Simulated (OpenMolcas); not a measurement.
**A workflow on CH6FNSi (SMILES NC(F)[SiH3])**

Wanted: the energy (HF/ANO-RCC-MB), then a single-point energy (CASSCF(2,2)/ANO-RCC-VDZP), then an energy scan (CASPT2(2,2)/ANO-RCC-VDZP), then an energy scan (SC-NEVPT2(2,2)/ANO-RCC-VDZP), then an energy scan (MC-PDFT[tPBE](2,2)/ANO-RCC-VDZP) of CH6FNSi. 

The results are computed with OpenMolcas 26.06.

## Step 1: The molecule

The species is CH6FNSi (10 atoms), meant as a singlet with charge 0. SMILES: `NC(F)[SiH3]`. The coordinates come from a PBE0-D4/def2-TZVP relaxation. This is one conformer, not always the lowest.

Bond lengths: N1–C2 1.404 Å, C2–F3 1.424 Å, C2–Si4 1.905 Å, N1–H5 1.010 Å, N1–H6 1.011 Å, C2–H7 1.095 Å, Si4–H8 1.488 Å, Si4–H9 1.485 Å, Si4–H10 1.484 Å. Some angles: N1–C2–F3 112.9°, N1–C2–Si4 111.4°, F3–C2–Si4 107.5°, N1–C2–H7 109.0°, F3–C2–H7 104.9°, Si4–C2–H7 111.0°, C2–N1–H5 113.5°, C2–N1–H6 113.8°, C2–Si4–H8 108.0°, C2–Si4–H9 109.4°.

## Step 2: The energy at HF/ANO-RCC-MB (DKH2) (run 1)

File coord.xyz:

```xyz
10

N     -0.709300     1.106200    -0.683700
C      0.455500     0.478500    -0.215300
F      1.309800     0.039200    -1.266300
Si     0.043500    -1.040200     0.858700
H     -1.314600     0.492200    -1.210300
H     -0.533600     1.953500    -1.206700
H      1.050900     1.206200     0.345400
H     -0.942300    -1.872100     0.117600
H     -0.551100    -0.588800     2.142400
H      1.274200    -1.825900     1.121100
```

File step1.input:

```
* CH6FNSi Hartree-Fock

&GATEWAY
  COORD=coord.xyz
  BASIS=ANO-RCC-MB
  GROUP=NoSym

&SEWARD

&SCF
  PRORBITALS=0

&LOCALISATION
  OCCUPIED
  FREEZE
  PIPEK-MEZEY

&LOCALISATION
  FILEORB=$Project.LocOrb
  VIRTUAL
  PIPEK-MEZEY
```

Run with:

```sh
$ export MOLCAS_MEM=1860
$ pymolcas step1.input > step1.log
```

Output, shortened:

```text
--- Start Module: gateway ---
[...]
--- Stop Module: gateway /rc=_RC_ALL_IS_WELL_ ---
[...]
      Basis functions           30
[...]
       Convergence after   9 Iterations
[...]
::    Total SCF energy                               -484.6733572453
[...]
      Total spin, S                                     0.0000000000
[...]
      Total electronic charge=   42.000000
      Total            charge=   -0.000000
[...]
      Dipole Moment (debye):
      Origin of the operator (angstrom)=    0.2608   -0.0983   -0.1376
                   X= -1.0241E+00               Y=  5.5476E-01               Z=  3.8757E-01           Total=  1.2275E+00
      Quadrupole Moment (debye*angstrom):
[...]
--- Start Module: localisation ---
[...]
--- Stop Module: localisation /rc=_RC_ALL_IS_WELL_ ---
--- Start Module: localisation ---
[...]
--- Stop Module: localisation /rc=_RC_ALL_IS_WELL_ ---
[...]
```

It took 3.3 s on 1 thread of Arm Neoverse V1, shared host; peak memory 0.38 GiB.

## Step 3: A single-point energy at CASSCF(2,2)/ANO-RCC-VDZP (DKH2, RICD fitting) (run 2)

coord.xyz is that of step 2.

File step2.input:

```
>>> EXPORT MOLCAS_PRINT=2

&GATEWAY
  COORD
  coord.xyz
  BASIS
  ANO-RCC-MB
  GROUP
  NoSym

&SEWARD

&RASSCF
  FILEORB
  $CurrDir/step1.LocOrb
  ALTER
  2
  1 10 21
  1 22 30
  SPIN
  1
  NACTEL
  2 0 0
  INACTIVE
  20
  RAS2
  2
  ORBLISTING
  Nothing
>>> COPY $Project.RunFile RUNFIL1
>>> COPY $Project.RasOrb INPORB

&GATEWAY
  COORD
  coord.xyz
  BASIS
  ANO-RCC-VDZP
  GROUP
  NoSym
  RICD

&SEWARD
>>> COPY $Project.RunFile RUNFIL2

&EXPBAS

&RASSCF
  FILEORB
  $Project.ExpOrb
  SPIN
  1
  NACTEL
  2 0 0
  INACTIVE
  20
  RAS2
  2
  ORBLISTING
  Nothing
```

Run with:

```sh
$ export MOLCAS_MEM=1860
$ pymolcas step2.input > step2.log
```

Output, shortened:

```text
--- Start Module: gateway ---
[...]
      Basis functions           30
[...]
      Number of active orbitals                  2
[...]
      Spin quantum number                      0.0
[...]
      Active orbitals                            2
[...]
      Number of CSFs                             3
[...]
      Number of root(s) required                 1
[...]
      Convergence after 11 iterations
[...]
      printout of CI-coefficients larger than  0.05 for root  1
      energy=    -484.689506
      conf/sym  11     Coeff  Weight
             1  20   0.99532 0.99067
             3  02  -0.09659 0.00933
      Natural orbitals and occupation numbers for root  1
      sym 1:   1.981342   0.018658
      ************************************************************************************************************************
      *                                                    Final results                                                     *
[...]
::    RASSCF root number  1 Total energy:   -484.68950590
[...]
      Basis functions           90
[...]
      Convergence after 14 iterations
[...]
::    RASSCF root number  1 Total energy:   -485.00432096
[...]
      Total electronic charge=   42.000000
      Total            charge=   -0.000000
[...]
```

Run time: 11 s. Hardware: 1 thread of Arm Neoverse V1, shared host; peak memory 0.38 GiB.

## Step 4: The energy along one coordinate at CASPT2(2,2)/ANO-RCC-VDZP (DKH2, RICD fitting, ipea shift 0.25 Eh, pt2 variant SS) (run 3)

File step3.input:

```
* CH6FNSi CASPT2
>>> EXPORT MOLCAS_PRINT=2
>>> COPY $CurrDir/step2.RasOrb $Project.RasOrb
>>> ForEach K in (1, 2, 3, 4, 5, 6, 7, 8, 9)
&GATEWAY
Coord = $CurrDir/point$K.xyz
Basis = ANO-RCC-VDZP
Group = NoSym
RICD
&SEWARD
&RASSCF
FileOrb = $Project.RasOrb
Spin = 1
Nactel = 2 0 0
Inactive = 20
Ras2 = 2
OrbListing = Nothing
&CASPT2
Imaginary = 0.2
Frozen = 8
>>> EndDo
```

Run with:

```sh
$ export MOLCAS_MEM=1860
$ pymolcas step3.input > step3.log
```

Output:

```text
--- Start Module: gateway ---

                                              &GATEWAY

                       available to each process: 1.9 GB of memory, 1 thread

++    Symmetry information:
      ---------------------

                    Character Table for C1

                             E
                    a        1  x, y, xy, Rz, z, xz, Ry, yz, Rx, I
--

++    Basis set information:
      ----------------------

      Basis set label: N.ANO-RCC...3S2P1D.

      Electronic valence basis set:
      ------------------
      Associated Effective Charge   7.000000 au
      Associated Actual Charge      7.000000 au
      Nuclear Model: Point charge

      Shell  nPrim  nBasis  Cartesian Spherical Contaminant
         s      14       3        X
         p       9       2        X
         d       4       1                 X

      Basis set label: C.ANO-RCC...3S2P1D.

      Electronic valence basis set:
      ------------------
      Associated Effective Charge   6.000000 au
      Associated Actual Charge      6.000000 au
      Nuclear Model: Point charge

      Shell  nPrim  nBasis  Cartesian Spherical Contaminant
         s      14       3        X
         p       9       2        X
         d       4       1                 X

      Basis set label: F.ANO-RCC...3S2P1D.

      Electronic valence basis set:
      ------------------
      Associated Effective Charge   9.000000 au
      Associated Actual Charge      9.000000 au
      Nuclear Model: Point charge

      Shell  nPrim  nBasis  Cartesian Spherical Contaminant
         s      14       3        X
         p       9       2        X
         d       4       1                 X

      Basis set label: SI.ANO-RCC...4S3P1D.

      Electronic valence basis set:
      ------------------
      Associated Effective Charge  14.000000 au
      Associated Actual Charge     14.000000 au
      Nuclear Model: Point charge

      Shell  nPrim  nBasis  Cartesian Spherical Contaminant
         s      17       4        X
         p      12       3        X
         d       5       1                 X

      Basis set label: H.ANO-RCC...2S1P.

      Electronic valence basis set:
      ------------------
      Associated Effective Charge   1.000000 au
      Associated Actual Charge      1.000000 au
      Nuclear Model: Point charge

      Shell  nPrim  nBasis  Cartesian Spherical Contaminant
         s       8       2        X
         p       4       1        X
--

++    Molecular structure info:
      -------------------------

                    ************************************************
                    **** Cartesian Coordinates / bohr, angstrom ****
                    ************************************************

     Center  Label                x              y              z                     x              y              z
        1      N1              -1.455066       1.974084      -1.391778             -0.769988       1.044640      -0.736497
        2      C2               0.746087       0.787902      -0.506630              0.394812       0.416940      -0.268097
        3      F3               2.360480      -0.042254      -2.492732              1.249112      -0.022360      -1.319097
[... 6 lines of this table left out ...]
       10      H10              2.293205      -3.566782       2.018800              1.213512      -1.887460       1.068303

                    ***************************************
                    *    InterNuclear Distances / bohr    *
                    ***************************************

               1 N1            2 C2            3 F3            4 SI4           5 H5            6 H6
    1 N1       0.000000
    2 C2       2.652468        0.000000
    3 F3       4.453775        2.690730        0.000000
    4 SI4      5.193392        3.600248        5.100246        0.000000
[... 5 lines of this table left out ...]
   10 H10      7.508847        5.266370        5.725447        2.803427        7.847749        9.057025

               7 H7            8 H8            9 H9           10 H10
    7 H7       0.000000
    8 H8       6.943469        0.000000
    9 H9       5.674731        4.590017        0.000000
   10 H10      5.929406        4.598686        4.592147        0.000000

                    *******************************************
                    *    InterNuclear Distances / angstrom    *
                    *******************************************

               1 N1            2 C2            3 F3            4 SI4           5 H5            6 H6
    1 N1       0.000000
    2 C2       1.403626        0.000000
    3 F3       2.356836        1.423873        0.000000
    4 SI4      2.748225        1.905169        2.698934        0.000000
[... 5 lines of this table left out ...]
   10 H10      3.973511        2.786843        3.029776        1.483510        4.152850        4.792771

               7 H7            8 H8            9 H9           10 H10
    7 H7       0.000000
    8 H8       3.674326        0.000000
    9 H9       3.002938        2.428932        0.000000
   10 H10      3.137707        2.433520        2.430060        0.000000

[... 170 lines left out ...]
      Convergence after 12 iterations
[... 12 lines left out ...]
      conf/sym  11     Coeff  Weight
[... 14 lines left out ...]
      RASSCF energy for state  1                   -484.99262098
[... 42 lines left out ...]
      Dipole Moment (debye):
[... 109 lines left out ...]
      Imaginary shift                            0.20
[... 51 lines left out ...]
      Total energy:            -485.5941896744
[... 319 lines left out ...]
                                         RASSCF iterations: Energy and convergence statistics
[... 21 lines left out ...]
      energy=    -485.004318
[... 11 lines left out ...]
++    Final optimization conditions:
[... 17 lines left out ...]
      Von Neumann Entropy (Root   1) =  0.07174
[... 96 lines left out ...]
 ###    WARNING: User changed nr of frozen orbitals.                         ###
[... 89 lines left out ...]
      Reference energy:        -485.0043181001
[... 254 lines left out ...]
      Nuclear repulsion energy =  173.69930947
[... 89 lines left out ...]
      printout of CI-coefficients larger than  0.05 for root  1
[... 9 lines left out ...]
      *                                                    Final results                                                     *
[... 19 lines left out ...]
::    RASSCF root number  1 Total energy:   -484.99845338
[... 85 lines left out ...]
      Spin density orbitals for root   1 are written to the SPDORB.1 file
[... 99 lines left out ...]
  FINAL CASPT2 RESULT:
[... 25 lines left out ...]
::    CASPT2 Root  1     Total energy:   -485.59963001
[... 317 lines left out ...]
      Note: transformation to natural orbitals
[... 8 lines left out ...]
      Natural orbitals and occupation numbers for root  1
[... 20 lines left out ...]
      Final state energy(ies):
[... 87 lines left out ...]
      Natural orbitals for root   1 are written to the RASORB.1 file
[... 72 lines left out ...]
 Compute H0 matrices for state    1
[... 34 lines left out ...]
      Reference weight:           0.84225
[... 327 lines left out ...]
      Convergence after 13 iterations
[... 12 lines left out ...]
      conf/sym  11     Coeff  Weight
[... 14 lines left out ...]
      RASSCF energy for state  1                   -484.93624856
[... 42 lines left out ...]
      Dipole Moment (debye):
[... 109 lines left out ...]
      Imaginary shift                            0.20
[... 50 lines left out ...]
      Total energy:            -485.5348871982
[... 315 lines left out ...]
                                         RASSCF iterations: Energy and convergence statistics
[... 21 lines left out ...]
      energy=    -484.894930
[... 11 lines left out ...]
++    Final optimization conditions:
[... 17 lines left out ...]
      Von Neumann Entropy (Root   1) =  0.42160
[... 96 lines left out ...]
 ###    WARNING: User changed nr of frozen orbitals.                         ###
[... 87 lines left out ...]
      Reference energy:        -484.8949298462
[... 249 lines left out ...]
      Nuclear repulsion energy =  171.00705324
[... 89 lines left out ...]
      printout of CI-coefficients larger than  0.05 for root  1
[... 9 lines left out ...]
      *                                                    Final results                                                     *
[... 19 lines left out ...]
::    RASSCF root number  1 Total energy:   -484.86364311
[... 85 lines left out ...]
      Spin density orbitals for root   1 are written to the SPDORB.1 file
[... 97 lines left out ...]
  FINAL CASPT2 RESULT:
[... 25 lines left out ...]
::    CASPT2 Root  1     Total energy:   -485.45446006
[... 314 lines left out ...]
      Note: transformation to natural orbitals
[... 8 lines left out ...]
      Natural orbitals and occupation numbers for root  1
[... 20 lines left out ...]
      Final state energy(ies):
[... 87 lines left out ...]
      Natural orbitals for root   1 are written to the RASORB.1 file
[... 72 lines left out ...]
 Compute H0 matrices for state    1
[... 32 lines left out ...]
      Reference weight:           0.84399
[... 322 lines left out ...]
      Convergence after 11 iterations
[... 12 lines left out ...]
      conf/sym  11     Coeff  Weight
[... 14 lines left out ...]
      RASSCF energy for state  1                   -484.84253754
[... 42 lines left out ...]
      Dipole Moment (debye):
[... 17 lines left out ...]
++    Static properties:
      ------------------

      LoProp Charges per center

                   N1       C2       F3       SI4      H5       H6       H7       H8       H9       H10
      Nuclear      7.0000   6.0000   9.0000  14.0000   1.0000   1.0000   1.0000   1.0000   1.0000   1.0000
      Electronic  -7.3017  -5.8999  -9.3925 -13.3576  -1.0010  -0.7768  -0.8974  -1.1201  -1.1269  -1.1260

      Total       -0.3017   0.1001  -0.3925   0.6424  -0.0010   0.2232   0.1026  -0.1201  -0.1269  -0.1260
--

      Natural Bond Order analysis for root number:  1

++    Natural Bond Order analysis
      ---------------------------
      Based on LoProp computed density
      -------------------------------------------------------------------------------------
      Atom A       Atom B       Bond Order
        C2           SI4            0.792
      -------------------------------------------------------------------------------------
      NBO located      1.584 electrons involved in    1 bonds.
      NBO located      0.998 non-bonded electrons on atom N1
      NBO located      0.993 non-bonded electrons on atom C2
      NBO located      1.000 non-bonded electrons on atom F3
      NBO located      1.005 non-bonded electrons on atom F3
      NBO located      0.974 non-bonded electrons on atom SI4
      NBO located      1.001 non-bonded electrons on atom SI4
      NBO located      1.000 non-bonded electrons on atom SI4
      NBO located      1.000 non-bonded electrons on atom SI4
      NBO located      0.999 non-bonded electrons on atom SI4
      The remaining   13.133 electrons are to be considered as diffuse
--

--

      Average orbitals are written to the RASORB file
      Natural orbitals for root   1 are written to the RASORB.1 file
      Spin density orbitals for root   1 are written to the SPDORB.1 file

--- Stop Module: rasscf /rc=_RC_ALL_IS_WELL_ ---
--- Module rasscf spent 3 seconds ---

--- Start Module: caspt2 ---

                                              &CASPT2

                       available to each process: 1.9 GB of memory, 1 thread

 ###############################################################################
 ###    WARNING: User changed nr of frozen orbitals.                         ###
 ###############################################################################

++    Wave function specifications:
      -----------------------------

      Number of closed shell electrons          24
      Number of electrons in active shells       2
      Max number of holes in RAS1 space          0
      Max number of electrons in RAS3 space      0
      Number of inactive orbitals               12
      Number of active orbitals                  2
      Number of secondary orbitals              68
      Spin quantum number                      0.0
      State symmetry                             1
      Number of CSFs                             3
      Number of CASSCF root(s) available         1
      CASPT2 state passed to geometry opt.       1
      A file JOBMIX will be created
      This is a CASSCF or RASSCF reference function
--

++    Orbital specifications:
      -----------------------

      Symmetry species                           1
                                                 a
      Frozen orbitals                            8
      Inactive orbitals                         12
      Active orbitals                            2
      Secondary orbitals                        68
      Deleted orbitals                           0
      Number of basis functions                 90
--

++    CASPT2 specifications:
      ----------------------

      Type of calculation                        SS-CASPT2
      Fock operator                              state-specific
      IPEA shift                                 0.25
      Real shift                                 0.00
      Imaginary shift                            0.20
      The input orbitals will be transformed to quasi-canonical
--

--------------------------------------------------------------------------------
 Estimated memory requirements:
  POLY3 :                   250070
  RHS:                      642872
  SIGMA :                   615976
  PRPCTL:                        0
 Available workspace:    232484812

++ CASPT2 computation for group   1

********************************************************************************
 Multi-State initialization phase begins for group   1
--------------------------------------------------------------------------------
********************************************************************************
 Compute H0 matrices for state    1
--------------------------------------------------------------------------------
--------------------------------------------------------------------------------
 H0 matrices have been computed.

********************************************************************************
  CASPT2 EQUATION SOLUTION
--------------------------------------------------------------------------------

  Total nr of CASPT2 parameters:
   Before reduction:      480680
   After  reduction:      469744

 Variance of |WF0>:       2.2465310809

 The contributions to the second order correlation energy in atomic units.
-----------------------------------------------------------------------------------------------------------------------------
  IT.      VJTU        VJTI        ATVX        AIVX        VJAI        BVAT        BJAT        BJAI        TOTAL       RNORM
-----------------------------------------------------------------------------------------------------------------------------
   1    -0.000000   -0.000040    0.000000   -0.008833   -0.013414   -0.000136   -0.043140   -0.514375   -0.579938    0.001228
   2    -0.000000   -0.000040    0.000000   -0.008872   -0.013421   -0.000136   -0.043180   -0.514391   -0.580040    0.000159
   3    -0.000000   -0.000040    0.000000   -0.008874   -0.013420   -0.000136   -0.043181   -0.514391   -0.580042    0.000024
   4    -0.000000   -0.000040    0.000000   -0.008874   -0.013420   -0.000136   -0.043180   -0.514390   -0.580040    0.000002
-----------------------------------------------------------------------------------------------------------------------------

  FINAL CASPT2 RESULT:

      Reference energy:        -484.8425375444
      E2 (Non-variational):      -0.5800400145
      Shift correction:          -0.0027737568
      E2 (Variational):          -0.5828137713
      Total energy:            -485.4253513156
      Residual norm:              0.0000003608
      Reference weight:           0.84517

      Contributions to the CASPT2 correlation energy
      Active & Virtual Only:         -0.0001360925
      One Inactive Excited:          -0.0520530991
      Two Inactive Excited:          -0.5278508229

++ Denominators, etc.
--------------------------------------------------------------------------------------------------------------
 Report on small energy denominators, large coefficients, and large energy contributions.
CASE  SYMM ACTIVE-MIX  NON-ACTIVE INDICES          DENOMINATOR     RHS VALUE       COEFFICIENT     CONTRIBUTION
--

   (Skipping property calculation,
    use PROP keyword to activate)
--

  Total CASPT2 energies:
::    CASPT2 Root  1     Total energy:   -485.42535132

  A NEW JOBIPH FILE NAMED 'JOBMIX' IS PREPARED.
********************************************************************************
--- Stop Module: caspt2 /rc=_RC_ALL_IS_WELL_ ---

>>> END FOREACH

.##################.
.# Happy landing! #.
.##################.

    Timing: Wall=72.26 User=65.22 System=6.92
```

Run time: 73 s. Hardware: 1 thread of Arm Neoverse V1, shared host; peak memory 0.086 GiB.

The scan, from its lowest point:

| H5–N1 (Å) | energy (kJ/mol) |
| --- | --- |
| 0.909 | 30.5 |
| 1.010 | 0.0 |
| 1.111 | 16.2 |
| 1.263 | 80.6 |
| 1.465 | 186.2 |
| 1.717 | 302.9 |
| 2.021 | 397.3 |
| 2.425 | 453.7 |
| 3.031 | 473.7 |

(Continued in part 2 of 3.)
